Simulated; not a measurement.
# YMg2AgC6N6: one candidate of a structure search

Aim: relax a trial structure of YMg2AgC6N6 and see where it ends.

Program: an electronic-structure code. Level of theory: DFT PBE, scalar-relativistic, plane waves, PAW. These are calculated values, not measurements.

## Step 1: The system as given

The structure is cubic, space group Fm-3m (No. 225). Conventional cell: a = 10.792 Å, b = 10.792 Å, c = 10.792 Å, α = 90.00°, β = 90.00°, γ = 90.00°. Y (site symmetry m-3m) has 6 C at 2.11 Å in its first shell of neighbours. Mg (site symmetry -43m) is surrounded by 12 N at 3.86 Å and 12 C at 3.86 Å. Ag (site symmetry m-3m) is surrounded by 6 N at 2.12 Å. C (site symmetry 4mm) has 1 N at 1.17 Å in its first shell of neighbours. N (site symmetry 4mm) is surrounded by 1 C at 1.17 Å.

Structure file:

```
Y Mg Ag C N
1.0
     0.00000    5.39600    5.39600
     5.39600    0.00000    5.39600
     5.39600    5.39600    0.00000
Y Mg Ag C N
1 2 1 6 6
Direct
  0.00000 0.00000 0.00000
  0.25000 0.25000 0.25000
  0.75000 0.75000 0.75000
  0.50000 0.50000 0.50000
  0.80486 0.19514 0.19514
  0.19514 0.80486 0.19514
  0.19514 0.19514 0.80486
  0.19514 0.80486 0.80486
  0.80486 0.19514 0.80486
  0.80486 0.80486 0.19514
  0.69644 0.30356 0.30356
  0.30356 0.69644 0.30356
  0.30356 0.30356 0.69644
  0.30356 0.69644 0.69644
  0.69644 0.30356 0.69644
  0.69644 0.69644 0.30356
```

A structure generator made this guess: cyanide-bridged rock-salt net of two metals, 2 guest cations a cell (Fm-3m, No. 225). The dimensions are guesses.

## Step 2: A first look at the guess

File input.yaml:

```yaml
crystal:
  lattice:
    - [0.0, 5.396, 5.396]
    - [5.396, 0.0, 5.396]
    - [5.396, 5.396, 0.0]
  atoms:
    - { symbol: "Y", position: [0.0, 0.0, 0.0] }
    - { symbol: Mg, position: [0.25, 0.25, 0.25] }
    - { symbol: Mg, position: [0.75, 0.75, 0.75] }
    - { symbol: Ag, position: [0.5, 0.5, 0.5] }
    - { symbol: C, position: [0.80485545, 0.19514455, 0.19514455] }
    - { symbol: C, position: [0.19514455, 0.80485545, 0.19514455] }
    - { symbol: C, position: [0.19514455, 0.19514455, 0.80485545] }
    - { symbol: C, position: [0.19514455, 0.80485545, 0.80485545] }
    - { symbol: C, position: [0.80485545, 0.19514455, 0.80485545] }
    - { symbol: C, position: [0.80485545, 0.80485545, 0.19514455] }
    - { symbol: "N", position: [0.69644181, 0.30355819, 0.30355819] }
    - { symbol: "N", position: [0.30355819, 0.69644181, 0.30355819] }
    - { symbol: "N", position: [0.30355819, 0.30355819, 0.69644181] }
    - { symbol: "N", position: [0.30355819, 0.69644181, 0.69644181] }
    - { symbol: "N", position: [0.69644181, 0.30355819, 0.69644181] }
    - { symbol: "N", position: [0.69644181, 0.69644181, 0.30355819] }
basis:
  ecutwfc: 420
kpoints:
  mp_grid: { grid: [4, 4, 4] }
hamiltonian:
  xc: pbe
scf:
  occupations: { method: gaussian, width: 0.1 }
  lower_state_search: "off"
output:
  forces: true
  stress: true
  eigenvalues: true
```

Run with:

```sh
> dft run input.yaml --threads 1 --pin off --max-ram 2560MiB --backend cpu --events-out ev --progress --plain --runs-dir out
```

Standard output (excerpt; [...] marks lines left out):

```text
[...]
SCF converged after 13 iterations
Free energy (F): -19080.946907 eV
[...]
E sigma→0 (E₀):  -19080.883577 eV
Entropy (-TS):   -0.126660 eV (-7.916 meV/atom)
Fermi energy:    3.022188 eV
[...]
--- Forces (eV/Å), atoms counted from 1 ---
  atom   1  Y      0.00000000    -0.00000000    -0.00000000
  atom   2  Mg     0.00000000     0.00000000     0.00000000
  atom   3  Mg     0.00000000     0.00000000     0.00000000
  atom   4  Ag     0.00000000    -0.00000000     0.00000000
  atom   5  C      5.32313579     0.00000000    -0.00000000
  atom   6  C     -0.00000000     5.32313579     0.00000000
  atom   7  C      0.00000000    -0.00000000     5.32313579
  atom   8  C     -5.32313579    -0.00000000    -0.00000000
[...]
--- Stress (GPa, compression-positive) ---
       17.802565      -0.000000      -0.000000
       -0.000000      17.802565      -0.000000
        0.000000      -0.000000      17.802565
  P = ⅓ Tr σ = 17.8026 GPa (178.026 kbar)
--- Band table (eV; the first three rows and the last of 8) ---
[...]
```

It took 13 s on 1 thread of Intel Xeon Platinum 8488C (Sapphire Rapids), shared host; peak memory 0.7 GiB.

From the probe: pressure 17.8 GPa, largest force 5.32 eV/Å, gap on this mesh none (metal). A guess like this is first relaxed loosely on the coarse mesh.

## Step 3: Spin check on a coarse mesh

Changes to input.yaml since step 2:

```diff
@@ -9,3 +9,3 @@
     - { symbol: Mg, position: [0.75, 0.75, 0.75] }
-    - { symbol: Ag, position: [0.5, 0.5, 0.5] }
+    - { symbol: Ag, position: [0.5, 0.5, 0.5], spin: 1.0 }
     - { symbol: C, position: [0.80485545, 0.19514455, 0.19514455] }
@@ -35 +35,4 @@
   eigenvalues: true
+  populations: true
+magnetization:
+  spin_polarized: true
```

Run with:

```sh
> dft run input.yaml --threads 1 --pin off --max-ram 2560MiB --backend cpu --events-out ev --progress --plain --runs-dir out
```

Standard output:

```text
[... 73 lines left out ...]
SCF 1 converged in 30 iterations: F = -19081.128494 eV  dr2 = 4.29e-9
SCF converged after 30 iterations
Magnetization: 2.0000 μB (53.0000 up, 51.0000 down)
Absolute magnetization: 2.0589 μB (∫|ρ↑−ρ↓|, with the PAW one-centre terms)
Spin contamination: 0.0024 ħ² per cell (⟨S²⟩ above its minimum at these occupations)
Per-site moments (μB) at R_I (Å): [(0.0063521727301139915, 0.868724993235), (0.4357882381613158, 1.5918701546343557), (0.4357882381613155, 1.5918701546343554), (0.4002593768788612, 0.8745000055769999), (0.005553544601710777, 0.48262500118800006), (0.005553544601710803, 0.48262500118800006), (0.005553544601710778, 0.48262500118800006), (0.005553544601710823, 0.4826250011879998), (0.005553544601710809, 0.4826250011879998), (0.0055535446017108215, 0.4826250011879998), (0.02939125934710672, 0.48262500118800006), (0.029391259347106742, 0.48262500118800006), (0.029391259347106735, 0.48262500118800006), (0.029391259347106662, 0.4826250011879998), (0.029391259347106687, 0.4826250011879998), (0.02939125934710667, 0.4826250011879998)]
Free energy (F): -19081.128494 eV
Harris-Foulkes:  -19081.128494 eV  (|F-HF|=8.69e-9)
Internal energy: -19081.059093 eV  (E = F + TS)
E sigma→0 (E₀):  -19081.093793 eV
Entropy (-TS):   -0.069401 eV (-4.338 meV/atom)
Fermi energy:    3.253923 eV
--- Per-component energies (eV) ---
  E_band       = -1707.828022
  E_kinetic    = 2297.571172
  E_local      = -12659.138623  (includes V_loc(G=0)·N_el)
  E_nonlocal   = 790.706022
  E_hartree    = 4926.202953
  E_xc         = -1052.509593
  E_vxc        = -1305.526319  (∫ρ·V_xc dr)
  E_paw        = -8676.509491  (= ΣΔE_a)
  E_vpaw       = -683.843842  (= ΣTr[D̂ρ^β])
  E_aug_tail   = 0.000935  (compensation charges beyond the density's cutoff)
  E_ewald      = -4707.382470
  E_smearing   = -0.069401  (= −TS)
  E_closure    = -0.000000  (closes the sum)
  Σ components = -19081.128494   (vs F -19081.128494, Δ=0.00e0)
--- Forces (eV/Å), atoms counted from 1 ---
  atom   1  Y     -0.00000000     0.00000000     0.00000000
  atom   2  Mg    -0.00000000     0.00000000     0.00000000
  atom   3  Mg    -0.00000000    -0.00000000     0.00000000
  atom   4  Ag     0.00000000    -0.00000000     0.00000000
  atom   5  C      5.33117269     0.00000000     0.00000000
  atom   6  C     -0.00000000     5.33117269    -0.00000000
  atom   7  C      0.00000000     0.00000000     5.33117269
  atom   8  C     -5.33117269    -0.00000000    -0.00000000
  atom   9  C      0.00000000    -5.33117269     0.00000000
  atom  10  C      0.00000000     0.00000000    -5.33117269
  atom  11  N     -1.46851873    -0.00000000     0.00000000
  atom  12  N     -0.00000000    -1.46851873    -0.00000000
  atom  13  N      0.00000000    -0.00000000    -1.46851873
  atom  14  N      1.46851873     0.00000000     0.00000000
  atom  15  N     -0.00000000     1.46851873     0.00000000
  atom  16  N      0.00000000    -0.00000000     1.46851873
  max |Σ_I F_I| component: 2.66e-15 eV/Å
--- Stress (GPa, compression-positive) ---
       17.930651       0.000000       0.000000
        0.000000      17.930651      -0.000000
        0.000000      -0.000000      17.930651
  P = ⅓ Tr σ = 17.9307 GPa (179.307 kbar)
--- Band table (eV; the first three rows and the last of 16) ---
  k-point 0 ↑: bands = ["-88.5180", "-73.7023", "-73.7023", "-52.0251", "-52.0251", "-52.0251", "-40.4684", "-40.4684", "-40.4684", "-40.4684", "-40.4684", "-40.4684", "-36.9379", "-17.7127", "-17.7127", "-17.7127", "-15.1319", "-14.9120", "-14.9120", "-14.8853", "-14.8853", "-14.8853", "-5.6673", "-4.9699", "-4.9699", "-3.7767", "-3.7767", "-3.7767", "-2.6206", "-2.5489", "-2.5489", "-2.5489", "-2.2516", "-2.2516", "-1.1915", "-1.1915", "-1.1915", "-1.0365", "-1.0365", "-1.0365", "-0.5643", "-0.5643", "-0.5643", "-0.3640", "-0.3640", "-0.3640", "0.3350", "0.3350", "0.3350", "2.0780", "2.4578", "2.7091", "2.7091", "4.2856", "4.2856", "4.2856", "6.3161", "6.3161", "6.3161", "6.6372", "6.6372", "6.6372", "7.3394", "7.3394", "7.3394", "7.5078", "7.5078", "7.5078", "8.7205"]
  k-point 1 ↑: bands = ["-88.5180", "-73.7023", "-73.7023", "-52.0251", "-52.0251", "-52.0251", "-40.4684", "-40.4684", "-40.4684", "-40.4684", "-40.4684", "-40.4684", "-36.9379", "-17.7133", "-17.7127", "-17.7127", "-15.0982", "-14.9252", "-14.9252", "-14.9205", "-14.8721", "-14.8721", "-5.5340", "-4.9061", "-4.9061", "-4.1436", "-3.9478", "-3.9478", "-2.4907", "-2.4462", "-2.4462", "-2.3625", "-2.0468", "-2.0468", "-1.3602", "-1.3580", "-1.3580", "-1.0474", "-1.0474", "-0.9737", "-0.7304", "-0.7304", "-0.6393", "-0.3190", "-0.1747", "-0.1747", "0.1953", "0.1953", "0.3334", "2.2880", "2.5641", "2.8315", "2.8315", "4.2230", "4.2902", "4.2902", "6.0671", "6.3182", "6.3182", "6.7535", "6.7535", "6.8280", "7.0481", "7.2275", "7.2275", "7.2986", "7.2986", "7.5019", "8.5790"]
  k-point 2 ↑: bands = ["-88.5180", "-73.7023", "-73.7023", "-52.0251", "-52.0251", "-52.0251", "-40.4684", "-40.4684", "-40.4684", "-40.4684", "-40.4684", "-40.4684", "-36.9379", "-17.7139", "-17.7126", "-17.7126", "-15.0346", "-14.9857", "-14.9338", "-14.9338", "-14.8636", "-14.8636", "-5.3377", "-4.8227", "-4.8227", "-4.5024", "-4.1198", "-4.1198", "-2.3868", "-2.2870", "-2.2870", "-2.2632", "-1.8932", "-1.8932", "-1.5304", "-1.5304", "-1.4144", "-1.0586", "-1.0586", "-0.8310", "-0.7972", "-0.7972", "-0.7942", "-0.4027", "-0.1594", "-0.1594", "0.1195", "0.1195", "0.3962", "2.5677", "2.6181", "2.9474", "2.9474", "4.1506", "4.2942", "4.2942", "6.0365", "6.3487", "6.3487", "6.4182", "6.6712", "6.6712", "6.9823", "7.1553", "7.1553", "7.5205", "7.5205", "7.7311", "8.1186"]
  k-point 7 ↓: bands = ["-88.1470", "-73.6181", "-73.6181", "-51.6532", "-51.6531", "-51.6531", "-40.3801", "-40.3801", "-40.3801", "-40.3801", "-40.3801", "-40.3801", "-36.9306", "-17.7060", "-17.7060", "-17.7060", "-15.0038", "-14.9094", "-14.8590", "-14.8231", "-14.8231", "-14.8117", "-5.3477", "-4.9431", "-4.6466", "-4.1505", "-3.6074", "-3.6074", "-2.4660", "-2.3261", "-2.3261", "-2.1017", "-2.0604", "-1.8010", "-1.4313", "-1.4313", "-1.4151", "-1.3529", "-1.3529", "-1.2963", "-0.9003", "-0.7509", "-0.7509", "0.0825", "0.0825", "0.1062", "0.3089", "0.6660", "0.6660", "3.1334", "3.2493", "3.3790", "3.3790", "4.4069", "4.4069", "4.6323", "6.1283", "6.4697", "6.5692", "6.5692", "7.0092", "7.2269", "7.2302", "7.2302", "7.5116", "7.5836", "7.5836", "7.7845", "8.2423"]
--- Löwdin populations: 16 sites ---
  site symbol       q [e]    m [muB]
     0      Y     10.4433     0.0062
     1     Mg      9.3571     0.5892
     2     Mg      9.3571     0.5892
     3     Ag     17.9024     0.3743
     4      C      4.1344     0.0009
     5      C      4.1344     0.0009
     6      C      4.1344     0.0009
     7      C      4.1344     0.0009
     8      C      4.1344     0.0009
     9      C      4.1344     0.0009
    10      N      5.2367     0.0671
    11      N      5.2367     0.0671
    12      N      5.2367     0.0671
    13      N      5.2367     0.0671
    14      N      5.2367     0.0671
    15      N      5.2367     0.0671
  spilling = 0.006858 (of n_electrons = 104.000000)
```

Run time: 53 s. Hardware: 1 thread of Intel Xeon Platinum 8488C (Sapphire Rapids), shared host; peak memory 0.88 GiB.

Per atom:

```
atom  moment in the atom's sphere (μB)  Löwdin electrons
  Y1                              0.01             10.44
 Mg2                              0.44              9.36
 Mg3                              0.44              9.36
 Ag4                              0.40             17.90
  C5                              0.01              4.13
  C6                              0.01              4.13
  C7                              0.01              4.13
  C8                              0.01              4.13
  C9                              0.01              4.13
 C10                              0.01              4.13
 N11                              0.03              5.24
 N12                              0.03              5.24
 N13                              0.03              5.24
 N14                              0.03              5.24
 N15                              0.03              5.24
 N16                              0.03              5.24
```

The Löwdin counts miss 0.71 of the 104 electrons, which the atomic orbitals do not span, so they are no charges.

The same cell is solved with trial moments on Ag. The largest site moment that stays is 0.44 μB and the cell's total 2.00 μB. The workflow keeps spin only above 0.25 μB on a site, so spin is kept from here on.

(Continued in part 2 of 3.)
